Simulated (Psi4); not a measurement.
# Si5H10 (SMILES [SiH2]1[SiH2][SiH2][SiH2][SiH2]1) at BHLYP/6-31G(d) (spherical functions)

Aim: the vertical singlet–triplet gap of Si5H10 at BHLYP/6-31G* (spherical functions), from 2 runs. 

The results are computed with Psi4 1.11.

4 further runs of the same task are left out: 2 that didn't finish, 2 set aside as unsound or not needed.

## Step 1: The system as given

Si5H10: 15 atoms, total charge 0, spin state singlet. SMILES: `[SiH2]1[SiH2][SiH2][SiH2][SiH2]1`. Geometry: relaxed at PBE0-D4/def2-TZVP. This is one conformer, not always the lowest.

Bond lengths: Si1–Si2 2.341 Å, Si2–Si3 2.341 Å, Si3–Si4 2.346 Å, Si1–Si5 2.350 Å, Si4–Si5 2.358 Å, Si1–H6 1.491 Å, Si1–H7 1.489 Å, Si2–H8 1.488 Å, Si2–H9 1.491 Å, Si3–H10 1.489 Å, Si3–H11 1.491 Å, Si4–H12 1.490 Å, Si4–H13 1.489 Å, Si5–H14 1.489 Å, Si5–H15 1.490 Å. Some angles: Si1–Si2–Si3 100.9°, Si2–Si1–Si5 103.6°, Si2–Si3–Si4 102.6°, Si3–Si4–Si5 105.3°, Si1–Si5–Si4 105.6°, Si1–Si2–H8 114.0°, Si1–Si2–H9 109.3°, Si3–Si2–H8 114.3°, Si3–Si2–H9 109.1°, Si2–Si1–H6 108.2°.

## Step 2: The energy at BHLYP/6-31G(d) (spherical functions)

Input file job.py:

```python
import psi4

psi4.set_memory(1600000000)
psi4.set_num_threads(1)
psi4.set_output_file('h10si5.out', False)

mol = psi4.geometry("""
0 1
Si    -1.084060     1.459050     0.707660
Si    -0.059090    -0.250640     1.935200
Si     1.685310    -0.847370     0.493250
Si     0.606660    -0.977730    -1.585910
Si    -1.132210     0.611030    -1.483210
H     -0.194180     2.654660     0.740620
H     -2.428560     1.852980     1.210560
H      0.385250     0.161940     3.294480
H     -1.000910    -1.399120     2.063570
H      2.395090    -2.100510     0.869400
H      2.671440     0.270290     0.461680
H      0.014450    -2.335600    -1.746080
H      1.530020    -0.729740    -2.727130
H     -0.952370     1.690690    -2.492650
H     -2.436840    -0.059940    -1.741430
units angstrom
symmetry c1
""")

psi4.set_options({
    'basis': '6-31G*',
    'puream': True,
    'e_convergence': 1e-09,
    'd_convergence': 1e-08,
    'scf_type': 'pk',
    'dft_radial_points': 99,
    'dft_spherical_points': 590,
})

E, wfn = psi4.energy("BHHLYP", molecule=mol, return_wfn=True)
psi4.oeprop(wfn, "QUADRUPOLE", "LOWDIN_CHARGES", "MULLIKEN_CHARGES", title="BHHLYP")
print(f'total energy {E:.8f} hartree = {E * 27.211386:.5f} eV')
```

On the command line:

```bash
$ python job.py
```

h10si5.out, shortened:

```text
[...]
  Running in c1 symmetry.
[...]
  Nuclear repulsion =  495.901337890812158
[...]
  Multiplicity = 1
[...]
  Nalpha       = 40
  Nbeta        = 40
[...]
    Number of basis functions: 110
[...]
   @RKS iter   1: -1453.31026042364715   -5.73863e-01   2.36566e-03 DIIS/ADIIS
[...]
   @RKS iter   9: -1453.37647704513097   -1.06866e-11   2.70043e-09 DIIS
[...]
    Orbital Energies [Eh]
    ---------------------
    Doubly Occupied:
       1A    -67.125699     2A    -67.125365     3A    -67.125338
       4A    -67.125307     5A    -67.125267     6A     -5.601217
       7A     -5.600934     8A     -5.600900     9A     -5.600821
      10A     -5.600791    11A     -3.863487    12A     -3.863459
      13A     -3.863445    14A     -3.863254    15A     -3.863222
      16A     -3.863202    17A     -3.863154    18A     -3.863103
      19A     -3.863070    20A     -3.863052    21A     -3.862843
      22A     -3.862785    23A     -3.862719    24A     -3.862627
      25A     -3.862534    26A     -0.681831    27A     -0.619606
      28A     -0.619548    29A     -0.545117    30A     -0.541664
      31A     -0.437439    32A     -0.427051    33A     -0.416277
      34A     -0.415405    35A     -0.390961    36A     -0.384708
[...]
  @RKS Final Energy: -1453.37647704513097
   => Energetics <=
    Nuclear Repulsion Energy =            495.9013378908121581
    One-Electron Energy =               -3001.9386772113698498
    Two-Electron Energy =                1108.3700075700605794
    DFT Exchange-Correlation Energy =     -55.7091452946338634
    Empirical Dispersion Energy =           0.0000000000000000
    VV10 Nonlocal Energy =                  0.0000000000000000
    Total Energy =                      -1453.3764770451309687
[...]
 Multipole Moments:
 ------------------------------------------------------------------------------------
     Multipole            Electronic (a.u.)      Nuclear  (a.u.)        Total (a.u.)
 ------------------------------------------------------------------------------------
 L = 1.  Multiply by 2.5417464519 to convert [e a0] to [Debye]
 Dipole X            :          0.0521959           -0.0435382            0.0086578
 Dipole Y            :         -0.0174519            0.0148273           -0.0026247
 Dipole Z            :          0.2094530           -0.1755856            0.0338674
 Magnitude           :                                                    0.0350549
 L = 2.  Multiply by 1.3450342976 to convert [e a0^2] to [Debye ang]
 Quadrupole XX       :       -442.7256747          387.4928671          -55.2328076
 Quadrupole XY       :        251.6206623         -251.3845542            0.2361082
[...]
  Mulliken Charges: (a.u.)
   Center  Symbol    Alpha    Beta     Spin     Total
       1    SI     6.93467  6.93467  0.00000  0.13065
       2    SI     6.93988  6.93988  0.00000  0.12024
       3    SI     6.93586  6.93586  0.00000  0.12827
       4    SI     6.93539  6.93539  0.00000  0.12923
       5    SI     6.93591  6.93591  0.00000  0.12818
       6     H     0.53335  0.53335  0.00000 -0.06669
       7     H     0.53090  0.53090  0.00000 -0.06180
       8     H     0.53055  0.53055  0.00000 -0.06110
       9     H     0.53339  0.53339  0.00000 -0.06678
      10     H     0.53073  0.53073  0.00000 -0.06146
      11     H     0.53359  0.53359  0.00000 -0.06718
[...]
```

The script printed:

```text
total energy -1453.37647705 hartree = -39548.38832 eV
```

It took 33 s on 1 thread of Intel Xeon Platinum 8488C (Sapphire Rapids), shared host; peak memory 0.59 GiB.

## Step 3: The triplet: energy and forces at UBHLYP/6-31G(d) (spherical functions)

Input file run.py:

```python
import psi4

psi4.set_memory(1600000000)
psi4.set_num_threads(1)
psi4.core.set_output_file('output.dat', False)

m = psi4.geometry("""
0 3
Si
Si 1 2.341038
Si 2 2.340564 1 100.9214
Si 3 2.34593 2 102.56212 1 -45.92368
Si 1 2.349759 2 103.55065 3 43.22618
H 1 1.49079 2 108.22618 3 -72.13902
H 1 1.488546 6 108.6293 2 124.63048
H 2 1.488389 3 114.25536 4 -168.72575
H 2 1.490809 8 108.87533 1 -122.38368
H 3 1.488501 2 114.47784 8 68.06385
H 3 1.490843 10 108.72848 4 -121.50221
H 4 1.490026 3 109.18726 10 38.26098
H 4 1.488783 12 108.41523 3 123.05563
H 5 1.488952 1 111.5889 7 90.1346
H 5 1.48961 14 108.35346 1 121.26122
symmetry c1
""")

psi4.set_options({
    'reference': 'uks',
    'puream': True,
    'e_convergence': 1e-09,
    'd_convergence': 1e-08,
    'scf_type': 'pk',
    'dft_radial_points': 99,
    'dft_spherical_points': 590,
    'maxiter': 100,
})

e = psi4.gradient('bhhlyp/6-31G*', molecule=m)
print('gradient / Eh bohr^-1')
print(e.np.round(6))
```

On the command line:

```bash
$ python run.py
```

output.dat, shortened:

```text
[...]
  Running in c1 symmetry.
[...]
  Nuclear repulsion =  495.901302407316848
[...]
  Multiplicity = 3
[...]
  Nalpha       = 41
  Nbeta        = 39
[...]
    Number of basis functions: 110
[...]
   @UKS iter   1: -1453.09432276925145   -3.57926e-01   2.21567e-03 DIIS/ADIIS
[...]
   @UKS iter  46: -1453.15725798580252    1.38698e-11   7.45295e-09 DIIS
[...]
   @S^2 Observed:                2.007627257E+00
[...]
  @UKS Final Energy: -1453.15725798580252
   => Energetics <=
    Nuclear Repulsion Energy =            495.9013024073168481
    One-Electron Energy =               -3000.7124609227239489
    Two-Electron Energy =                1107.3391114011230911
    DFT Exchange-Correlation Energy =     -55.6852108715187128
    Empirical Dispersion Energy =           0.0000000000000000
    VV10 Nonlocal Energy =                  0.0000000000000000
    Total Energy =                      -1453.1572579858025165
[...]
  -Total Gradient:
     Atom            X                  Y                   Z
    ------   -----------------  -----------------  -----------------
       1        0.003119339009     0.021963525554     0.016161952924
       2        0.008551555267    -0.016861508032     0.003253489353
       3        0.002803346016     0.025755132514     0.011734031923
       4        0.006364952780    -0.017249038707     0.013297653095
       5       -0.000483146582     0.001773967281    -0.014607955229
       6        0.000106091162    -0.009462428799     0.000482729749
       7       -0.003732255193    -0.004373083906    -0.000708671144
       8        0.001630600017    -0.004978526588    -0.006637927127
       9       -0.008260842805    -0.004722279794    -0.006816066531
      10       -0.006228984356     0.000489538181    -0.005205810226
      11       -0.001250972916    -0.000840892244    -0.011309468022
      12       -0.002469628646     0.006571086145    -0.001793605910
[...]
```

Standard output:

```text
gradient / Eh bohr^-1
[[ 0.003119  0.021964  0.016162]
 [ 0.008552 -0.016862  0.003253]
 [ 0.002803  0.025755  0.011734]
 [ 0.006365 -0.017249  0.013298]
 [-0.000483  0.001774 -0.014608]
 [ 0.000106 -0.009462  0.000483]
 [-0.003732 -0.004373 -0.000709]
 [ 0.001631 -0.004979 -0.006638]
 [-0.008261 -0.004722 -0.006816]
 [-0.006229  0.00049  -0.005206]
 [-0.001251 -0.000841 -0.011309]
 [-0.00247   0.006571 -0.001794]
 [ 0.000469  0.002116 -0.002549]
 [ 0.00152  -0.000768  0.000427]
 [-0.002139  0.000588  0.004271]]
```

Wall time 3.4 min (1 thread of Intel Xeon Platinum 8488C (Sapphire Rapids), shared host); peak memory 0.59 GiB.

## Step 4: Summary of results

At BHLYP/6-31G* (spherical functions):

| quantity | value |
| --- | --- |
| singlet: total energy | -1453.37648 Eh |
| singlet: dipole moment | 0.09 D |
| singlet: HOMO energy | -8.47 eV |
| singlet: LUMO energy | 0.33 eV |
| singlet: HOMO–LUMO gap | 8.80 eV |
| triplet: total energy | -1453.15726 Eh |
| triplet: dipole moment | 1.26 D |
| triplet: HOMO energy (highest over α and β) | -2.49 eV |
| triplet: ⟨S²⟩ | 2.008 |
| triplet: largest force on an atom | 1.462 eV/Å |
| vertical energy of the triplet above the singlet | 5.965 eV |

What this shows: At this shape the triplet lies 5.97 eV (138 kcal/mol) above the singlet. Mulliken charges (singlet) run from -0.07 on H11 to +0.13 on Si1.
